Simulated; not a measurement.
**S (diamond type): how the settings move a single-point run**

How sensitive is a single-point run of S (diamond type) to its settings? A reference run comes first, then one run with altered input.

Program: an electronic-structure code. Level of theory: reference: DFT, PBEsol, all-electron PAW with datasets made for the crystal, scalar-relativistic. These are calculated values, not measurements.

## 1. The starting structure

Symmetry: Fd-3m, No. 227, cubic system. Conventional cell: a = 4.792 Å, b = 4.792 Å, c = 4.792 Å, α = 90.00°, β = 90.00°, γ = 90.00°. S (site symmetry -43m) has 4 S at 2.07 Å in its first shell of neighbours.

Structure file:

```cif
data_structure
_symmetry_space_group_name_H-M 'P 1'
_symmetry_Int_Tables_number 1
_cell_length_a 3.3884
_cell_length_b 3.3884
_cell_length_c 3.3884
_cell_angle_alpha 60.000
_cell_angle_beta 60.000
_cell_angle_gamma 60.000
_cell_volume 27.51
loop_
_atom_site_label
_atom_site_type_symbol
_atom_site_fract_x
_atom_site_fract_y
_atom_site_fract_z
_atom_site_occupancy
S1 S 0.87500 0.87500 0.87500 1
S2 S 0.12500 0.12500 0.12500 1
```

## 2. Baseline

File input.yaml:

```yaml
crystal:
  lattice:
    - [0.0, 2.3959664612, 2.3959664612]
    - [2.3959664612, 0.0, 2.3959664612]
    - [2.3959664612, 2.3959664612, 0.0]
  atoms:
    - { symbol: S, position: [-0.125, -0.125, -0.125] }
    - { symbol: S, position: [0.125, 0.125, 0.125] }
kpoints:
  mp_grid: { grid: [13, 13, 13] }
scf:
  occupations: { method: fermi_dirac, width: 0.05 }
hamiltonian:
  xc: pbesol
  pseudopotentials: { kind: all_electron, datasets: crystal }
output:
  forces: true
  stress: true
  eigenvalues: true
```

Started as:

```
$ dft run input.yaml --threads 1 --pin off --max-ram 2048MiB --backend cpu --events-out ev --progress --plain --runs-dir out
```

From the output:

```text
[...]
Basis set: ecut = 360 eV, 411 PW (Γ), exchange–correlation on 48×48×48 points (8 copies of the dense FFT grid, shifted against one another)
[...]
k-points: 84 of 2197
[...]
SCF iter   1: F=—  HF=-21687.033355 eV  |F-HF|=—  |Δ(HF+E_count)|=         —  Δρ=2.14e-2  dr2=8.91e-2  ethr=7.91e-4  ⟨swp⟩=3.9  Hψ=5780  notcnv=0
preconditioner: auto → none  [metal: Δε(μ)=0.051 eV  Ē_g=13.282 eV  σ=0.050 eV  W_gap=0.25  n_scr=8 (ndim 8)  ℏωp=24.5 eV  f_vac=0.002  D(μ)=1.51/eV (n_scr^D=14)  sad-step TF]
SCF iter   2: F=—  HF=-21687.023298 eV  |F-HF|=—  |Δ(HF+E_count)|=   1.01e-2  Δρ=1.26e-2  dr2=3.25e-2  ethr=7.43e-4  ⟨swp⟩=2.0  Hψ=1681  notcnv=0  defer=1
[...]
SCF iter   5: F=—  HF=-21687.016270 eV  |F-HF|=—  |Δ(HF+E_count)|=   5.14e-6  Δρ=5.03e-5  dr2=3.75e-7  ethr=1.49e-7  ⟨swp⟩=2.2  Hψ=1391  notcnv=0
SCF iter   6: F=-21687.016270 eV  HF=-21687.016270 eV  |F-HF|=2.73e-8  |Δ(HF+E_count)|=   1.48e-7  Δρ=1.32e-5  dr2=4.46e-8  ethr=3.13e-9  ⟨swp⟩=3.6  Hψ=1981  notcnv=0
[...]
SCF converged after 6 iterations
Free energy (F): -21687.016267 eV
[...]
E sigma→0 (E₀):  -21687.010052 eV
[...]
Fermi energy:    13.426243 eV
[...]
  P = ⅓ Tr σ = 53.9276 GPa (539.276 kbar)
[...]
```

Wall time 4.9 s (1 thread of Arm Neoverse V1, shared host); peak memory 0.33 GiB.

## 3. Changed: occupations.method tetrahedron, width left out

Changes to input.yaml since step 2:

```diff
@@ -11,3 +11,3 @@
 scf:
-  occupations: { method: fermi_dirac, width: 0.05 }
+  occupations: { method: tetrahedron }
 hamiltonian:
```

Started as:

```
$ dft run input.yaml --threads 1 --pin off --max-ram 2048MiB --backend cpu --events-out ev --progress --plain --runs-dir out
```

The log of the run:

```text
Warning: output.forces, output.stress, relax.cell or npt_langevin: where a Kohn–Sham band that disperses or a degenerate level is filled in part under the method tetrahedron, the forces or the stress that this run publishes need not agree with its energy (scf.occupations.method in the input reference, under Limitations); prefer a smearing scheme for the forces or the stress
hamiltonian.pseudopotentials.datasets: crystal makes datasets for this crystal and solves the spheres of its atoms anew in each pass: cutoff 360.0 eV, the density's 1440.0 eV; for an error of 0.50 meV an atom under PBE, 1.0 meV for the cell; an energy difference from a run of another recipe may be off by several times the error for the cell, under r2SCAN by more, where some 0.1 meV an atom stays at smaller errors; S in spheres of 1.037 Å, 6 of its electrons in bands
Engine: dft
Pseudopotentials: kind: all_electron
Pseudopotential: S, paw, valence charge 6, recommended cutoff 360 eV (normal), Koelling and Harmon's equation, gaussian nucleus
Functional definition: PBEsol
  exchange = pbesol_x
  correlation = pbesol_c
davidson cushion auto → on  (no smearing: the cushion is to keep the highest requested band from converging to the state above it; pin scf.eigensolver.cushion to override)
Crystal: 2 atoms, lattice volume = 27.509 Å³
Basis set: ecut = 360 eV, 411 PW (Γ), exchange–correlation on 48×48×48 points (8 copies of the dense FFT grid, shifted against one another)
Bands: 10, of which v1, the nominal top of the filled ones, is band 6 counted from 1 (5 counted from 0)
Symmetry: 48 space group operations
Space group: Fd-3m (ITA 227), of the structure as read, at distance tolerance 3.0e-5 Å
k-points: 84 of 2197
Non-local potential: S, projectors of the file, l = 0: 1, l = 1: 1, l = 2: 2
PAW form: soft (Blöchl's): semilocal exchange-correlation on the pseudo side does not see the compensation charge
PAW one-centre angular grid: S, 110 points (default); XC on its mesh's 1895 points in the sphere
Initial density: superposition of atomic densities (neutral atoms: chi_scale 0, normalization atom)
Initial wavefunctions: pseudopotential atomic-orbital guess
Functional: x = pbesol(κ = 0.804, μ = 0.12345679012345678), c = pbesol(β = 0.046)
iter 1 solved again at ethr=8.08e-4 eV; its pass at ethr=1.00e-1 eV (dr2=9.70e-2 eV) is discarded
SCF iter   1: F=—  HF=-21687.037303 eV  |F-HF|=—  |Δ(HF+E_count)|=         —  Δρ=2.15e-2  dr2=9.11e-2  ethr=8.08e-4  ⟨swp⟩=3.2  Hψ=6182  notcnv=0
preconditioner: auto → none  [metal: no gap  n_scr=8 (ndim 8)  ℏωp=24.5 eV  f_vac=0.002  sad-step TF]
SCF iter   2: F=—  HF=-21687.026888 eV  |F-HF|=—  |Δ(HF+E_count)|=   1.04e-2  Δρ=1.27e-2  dr2=3.32e-2  ethr=7.59e-4  ⟨swp⟩=2.0  Hψ=2020  notcnv=0  defer=1
iter 3 solved again at ethr=1.58e-6 eV; its pass at ethr=2.77e-4 eV (dr2=1.90e-4 eV) is discarded
SCF iter   3: F=—  HF=-21687.019578 eV  |F-HF|=—  |Δ(HF+E_count)|=   7.31e-3  Δρ=1.42e-3  dr2=2.27e-4  ethr=1.58e-6  ⟨swp⟩=3.9  Hψ=5556  notcnv=0
SCF iter   4: F=—  HF=-21687.019505 eV  |F-HF|=—  |Δ(HF+E_count)|=   7.27e-5  Δρ=3.74e-4  dr2=1.63e-5  ethr=1.58e-6  ⟨swp⟩=2.0  Hψ=2018  notcnv=0  defer=1
SCF iter   5: F=—  HF=-21687.019510 eV  |F-HF|=—  |Δ(HF+E_count)|=   5.08e-6  Δρ=4.60e-5  dr2=3.17e-7  ethr=1.36e-7  ⟨swp⟩=2.1  Hψ=2027  notcnv=0
SCF iter   6: F=-21687.019510 eV  HF=-21687.019510 eV  |F-HF|=1.00e-8  |Δ(HF+E_count)|=   6.15e-8  Δρ=9.09e-6  dr2=2.01e-8  ethr=2.65e-9  ⟨swp⟩=3.5  Hψ=2872  notcnv=0
SCF 1 converged in 6 iterations: F = -21687.019507 eV  dr2 = 2.01e-8
  Residual-converged pass: ⟨swp⟩=3.2  Hψ=2147  notcnv=0  max |occ|·‖R‖ = 5.3e-6 eV (tolerance 5.3e-6 eV)  dr2=2.01e-8  dr2_onsite=3.63e-8  max |Δocc| = 1.2e-10
SCF converged after 6 iterations
Stability not checked: this state was not tested for a lower state beside it, because cold or Methfessel-Paxton smearing, or corrected tetrahedra, fill the levels in a way that the test cannot read (fill_not_monotonic; see scf.lower_state_search)
Free energy (F): -21687.019507 eV
Harris-Foulkes:  -21687.019507 eV  (|F-HF|=1.00e-8)
Internal energy: -21687.019502 eV  (E = F + TS)
E sigma→0 (E₀):  -21687.019507 eV
Entropy (-TS):   -0.000006 eV (-0.003 meV/atom)
Past the cutoff: the bands carry plane waves up to 1.75 times it, of which those up to 1.5 times it add -0.000035 eV an atom, each by itself; the spheres take 0.000039 eV an atom off the energy for waves past 1.75 times it
By the cutoff:   a pressure is off by up to 0.005 GPa (1.2 times the spheres' own share and the shells' term, over an atom's volume, and 0.004 GPa: a bound that held against runs at twice the plane waves)
Past the cutoffs: a stress includes -0.0000 GPa for waves and charges beyond them, in addition to the slope of what the spheres take
In the spheres:  the bands' charges fall short by 1.4e-6 e at most (sound up to 1e-3)
Fermi energy:    13.474998 eV
--- Per-component energies (eV) ---
  The terms above E_closure are by the made datasets' own strengths, without shells solved beside the bands.
--- Forces (eV/Å), atoms counted from 1 ---
  atom   1  S      0.00000000    -0.00000000    -0.00000000
  atom   2  S      0.00000000     0.00000000     0.00000000
  max |Σ_I F_I| component: 2.96e-16 eV/Å
--- Stress (GPa, compression-positive) ---
       54.054126      -0.000000      -0.000000
        0.000000      54.054126      -0.000000
       -0.000000      -0.000000      54.054126
  P = ⅓ Tr σ = 54.0541 GPa (540.541 kbar)
--- Band table (eV; the first three rows and the last of 84) ---
  k-point 0: bands = ["-7.5730", "7.3011", "7.3011", "7.3011", "8.3862", "11.5104", "11.5104", "11.5104", "19.7267"]
  k-point 1: bands = ["-7.4843", "6.0414", "7.1876", "7.1876", "9.2793", "11.6884", "11.6884", "11.7816", "19.5555"]
  k-point 2: bands = ["-7.2217", "4.3253", "6.9139", "6.9139", "9.6876", "12.1203", "12.1203", "12.8737", "19.2008"]
  k-point 83: bands = ["-3.2439", "-2.3281", "3.4327", "3.8985", "13.3640", "13.4954", "14.3756", "15.4985", "20.0292"]
```

Run time: 5.1 s. Hardware: 1 thread of Arm Neoverse V1, shared host; peak memory 0.34 GiB.

Changing the smearing moves the energy by -4.7 meV/atom (σ→0 values).

## 4. Side by side

```csv
run,ending,energy change,pressure (GPa),gap (eV),force (eV/Å),cycles,time
reference,converged,0,53.9,0.00,0.00,6,4.9 s
"1: occupations.method tetrahedron, width left out",converged,-4.7 meV/atom (σ→0),54.1,0.00,0.00,6,5.1 s
```

Residual by cycle in the longest SCF loop of each run; runs are numbered as in the table. The quantity is the density residual dr2, in eV.

```csv
cycle,reference,run 1
1,0.0891,0.0911
2,0.0325,0.0332
3,2.6e-4,2.3e-4
4,1.8e-5,1.6e-5
5,3.8e-7,3.2e-7
6,4.5e-8,2.0e-8
```

What this shows: Changing the smearing moves the energy by -4.7 meV/atom (σ→0 values). The structure is not at rest: the sound run finds 54 GPa, so these are no properties of the relaxed crystal. 
